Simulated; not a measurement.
# InPbO: one candidate structure

Where does InPbO go from the start given, KZnP type (P6_3/mmc, No. 194)?

Method: DFT PBE, scalar-relativistic, plane waves, PAW.

### 1 The system as given

Symmetry: P6_3/mmc, No. 194, hexagonal system. Conventional cell: a = 3.941 Å, b = 3.941 Å, c = 9.772 Å, α = 90.00°, β = 90.00°, γ = 120.00°. In (site symmetry -3m) has 6 Pb at 3.34 Å and 6 O at 3.34 Å in its first shell of neighbours. Pb (site symmetry -6m2) has 3 O at 2.28 Å in its first shell of neighbours. O (site symmetry -6m2) is surrounded by 3 Pb at 2.28 Å and 6 In at 3.34 Å.

Structure file:

```
In Pb O
1.0
     3.94149    0.00000    0.00000
    -1.97074    3.41343    0.00000
     0.00000    0.00000    9.77181
In Pb O
2 2 2
Direct
  0.00000 0.00000 0.00000
  0.00000 0.00000 0.50000
  0.33333 0.66667 0.75000
  0.66667 0.33333 0.25000
  0.33333 0.66667 0.25000
  0.66667 0.33333 0.75000
```

(A quick probe on a coarse mesh, which set the mesh and smearing, is not shown.)

### 3 A loose first relaxation

input.yaml reads:

```yaml
crystal:
  lattice:
    - [3.9414866211, 0.0, 0.0]
    - [-1.9707433106, 3.4134275425, 0.0]
    - [0.0, 0.0, 9.771807053]
  atoms:
    - { symbol: In, position: [0.0, 0.0, 0.0] }
    - { symbol: In, position: [0.0, 0.0, 0.5] }
    - { symbol: Pb, position: [0.3333333333, 0.6666666667, 0.75] }
    - { symbol: Pb, position: [0.6666666667, 0.3333333333, 0.25] }
    - { symbol: O, position: [0.3333333333, 0.6666666667, 0.25] }
    - { symbol: O, position: [0.6666666667, 0.3333333333, 0.75] }
basis:
  ecutwfc: 420
kpoints:
  mp_grid: { grid: [6, 6, 2] }
hamiltonian:
  xc: pbe
scf:
  occupations: { method: gaussian, width: 0.1 }
  lower_state_search: "off"
output:
  forces: true
  stress: true
  eigenvalues: true
relax:
  adjacent_minimum: "off"
  f_tol: 0.04
  max_steps: 70
  cell: { stress_tol: 0.4 }
```

The run is started by

```sh
dft run input.yaml --threads 1 --pin off --max-ram 2560MiB --backend cpu --events-out ev --progress --plain --runs-dir out
```

The session goes on with these runs: relaxing cell and atoms.

**Question.** What will these runs give?

As calculated:

Formation energies count from the elements, computed with the same settings in runs not shown here.

| quantity | value |
| --- | --- |
| cell | a = 4.055 Å, b = 4.055 Å, c = 10.622 Å, α = 90.00°, β = 90.00°, γ = 120.00° |
| space group | P6_3/mmc (No. 194) |
| volume | 25.20 Å³/atom |
| gap on the mesh | none (metal) |
| formation energy from the elements | -0.321 eV/atom |

What this shows: The space group stayed P6_3/mmc, and from the first guess the volume went from 21.91 to 25.20 Å³/atom. With -0.32 eV/atom it lies under the elements, which doesn't yet make it stable against other compounds of them. Spin-orbit coupling is left out for Pb.

Wall time of the runs with 6 atoms in the input: PBE single point, 9.1 s; PBE cell relaxation (2 runs), 59 to 85 s each. They ran on one thread of Arm Neoverse N1. The times give a sense of scale, and aren't a controlled comparison. The hosts were shared, and the program was a development build.
